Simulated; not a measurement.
# CH3I (methyl iodide) at HF/STO-3G

What is the electronic atomisation energy of CH3I (methyl iodide) at HF/STO-3G? 

Program for the calculation: unnamed code.

41 further runs of the same task are left out: 4 that didn't finish, 37 set aside as unsound or not needed.

**1. The structure to begin with**

The species is CH3I (5 atoms), meant as a singlet with charge 0. SMILES: `CI`. Geometry: relaxed at PBE0-D4/def2-TZVP.

Bond lengths: C1–I2 2.129 Å, C1–H3 1.086 Å, C1–H4 1.086 Å, C1–H5 1.086 Å. Angles: I2–C1–H3 107.7°, I2–C1–H4 107.7°, I2–C1–H5 107.7°, H3–C1–H4 111.2°, H3–C1–H5 111.2°, H4–C1–H5 111.2°.

**2. The energy at HF/STO-3G**

Input file job.yaml:

```yaml
crystal:
  periodic: [false, false, false]
  atoms:
    - symbol: C
      position_ang: [-0.044100, -0.162730, 0.153180]
    - symbol: I
      position_ang: [0.368060, 1.358130, -1.278460]
    - symbol: H
      position_ang: [0.760650, -0.889590, 0.103440]
    - symbol: H
      position_ang: [-0.088230, 0.307420, 1.130650]
    - symbol: H
      position_ang: [-0.996380, -0.613220, -0.108810]
basis:
  gaussian:
    orbitals: STO-3G
hamiltonian:
  xc: hf
accuracy: high
output: {orbitals: {seedname: orbitals}}
```

The run is started by

```sh
$ dft run job.yaml --threads 1 --pin off --max-ram 3480MiB --events-out events.jsonl --progress --plain --runs-dir runs
```

The log of the run:

```text
Warning: RAYON_NUM_THREADS=1 ignored (pool sized by the plan → 1); use --threads N
Functional definition: HF
  name "HF"
  exchange = exact_x
  correlation = 0
482 factors; integrals over basis functions are off by at most 4.1e-9 eV
mean field evaluation 1: about -187480.9217 eV, gradient 1.5e1 eV
mean field evaluation 2: about -187481.0008 eV, gradient 1.5e1 eV
mean field evaluation 4: about -187482.0619 eV, gradient 1.1e0 eV
mean field evaluation 8: about -187482.0690 eV, gradient 1.6e-6 eV
mean field -187482.06901332 eV, -6889.8389563289 hartree, gradient 4.4e-8 eV, S^2 0.000000; 0 other end points of the search recorded, 0 dependent functions left out
reference -187482.06901332 eV, -6889.8389563289 hartree; 31, 31 occupied and 4, 4 virtual orbitals, 482 factors
Total energy: -187482.06901332 eV, -6889.8389563289 hartree
```

It took 0.37 s on 1 thread of Arm Neoverse V1, shared host.

**3. The C atom**

Input file job.yaml:

```yaml
crystal:
  periodic: [false, false, false]
  atoms:
    - {symbol: C, position_ang: [0.000000, 0.000000, 0.000000]}
basis:
  gaussian:
    orbitals: STO-3G
accuracy: high
hamiltonian:
  xc: hf
magnetization:
  spin_polarized: true
  initial_magnetization: 2
```

Run the same way, it converges to -37.19839 Eh (log not shown).

**4. The H atom at the same level**

Input file input.yaml:

```yaml
crystal:
  periodic: [false, false, false]
  atoms:
    - symbol: H
      position_ang: [0.000000, 0.000000, 0.000000]
basis:
  gaussian: {orbitals: STO-3G}
magnetization: {spin_polarized: true, initial_magnetization: 1}
hamiltonian: {xc: hf}
accuracy: high
```

Run the same way, it converges to -0.46658 Eh (log not shown).

**5. The I atom, same level**

Input file in.yaml:

```yaml
crystal:
  periodic: [false, false, false]
  atoms:
    - {symbol: I, position_ang: [0.000000, 0.000000, 0.000000]}
basis:
  gaussian:
    orbitals: STO-3G
magnetization:
  spin_polarized: true
  initial_magnetization: 1
hamiltonian:
  xc: hf
accuracy: high
```

The run is started by

```sh
$ dft run in.yaml --threads 1 --pin off --max-ram 3480MiB --events-out events.jsonl --progress --plain --runs-dir runs
```

The log of the run:

```text
Warning: RAYON_NUM_THREADS=1 ignored (pool sized by the plan → 1); use --threads N
[... 4 set-up lines as earlier in the session ...]
251 factors; integrals over basis functions are off by at most 4.1e-9 eV
mean field evaluation 1: about -186416.3827 eV, gradient 4.1e-1 eV
mean field evaluation 2: about -186416.3971 eV, gradient 4.1e-1 eV
mean field evaluation 4: about -186416.3974 eV, gradient 1.5e-6 eV
mean field evaluation 8: about -186416.3974 eV, gradient 4.7e-2 eV
mean field evaluation 16: about -186416.3974 eV, gradient 1.2e-4 eV
mean field -186416.39740312 eV, -6850.6762469923 hartree, gradient 1.4e-9 eV, S^2 0.750000; 0 other end points of the search recorded, 0 dependent functions left out
reference -186416.39740312 eV, -6850.6762469923 hartree; 27, 26 occupied and 0, 1 virtual orbitals, 251 factors
Total energy: -186416.39740312 eV, -6850.6762469923 hartree
```

It took 0.2 s on 1 thread of Arm Neoverse V1, shared host.

**6. Results**

At HF/STO-3G:

| quantity | value |
| --- | --- |
| molecule: total energy | -6889.83896 Eh |
| molecule: HOMO energy | -7.40 eV |
| molecule: LUMO energy | 8.35 eV |
| molecule: HOMO–LUMO gap | 15.75 eV |
| C atom: total energy | -37.19839 Eh |
| C atom: ⟨S²⟩ | 2.000 |
| H atom: total energy | -0.46658 Eh |
| H atom: ⟨S²⟩ | 0.750 |
| I atom: total energy | -6850.67625 Eh |
| I atom: ⟨S²⟩ | 0.750 |
| electronic atomisation energy | 15.363 eV |

**Reading.** Taking the molecule apart into free atoms costs 15.36 eV (1482 kJ/mol), before zero-point energy and without spin-orbit coupling. Hartree–Fock lacks the correlation of the bonding pairs, which as a rule makes this value much too low; in minimal bases other errors can mask that. In a minimal basis such a difference can be off by several eV, whatever the method. Relativity is left out (molecule) although the molecule holds a heavy atom. Relativity is left out (I atom) although the molecule holds a heavy atom.
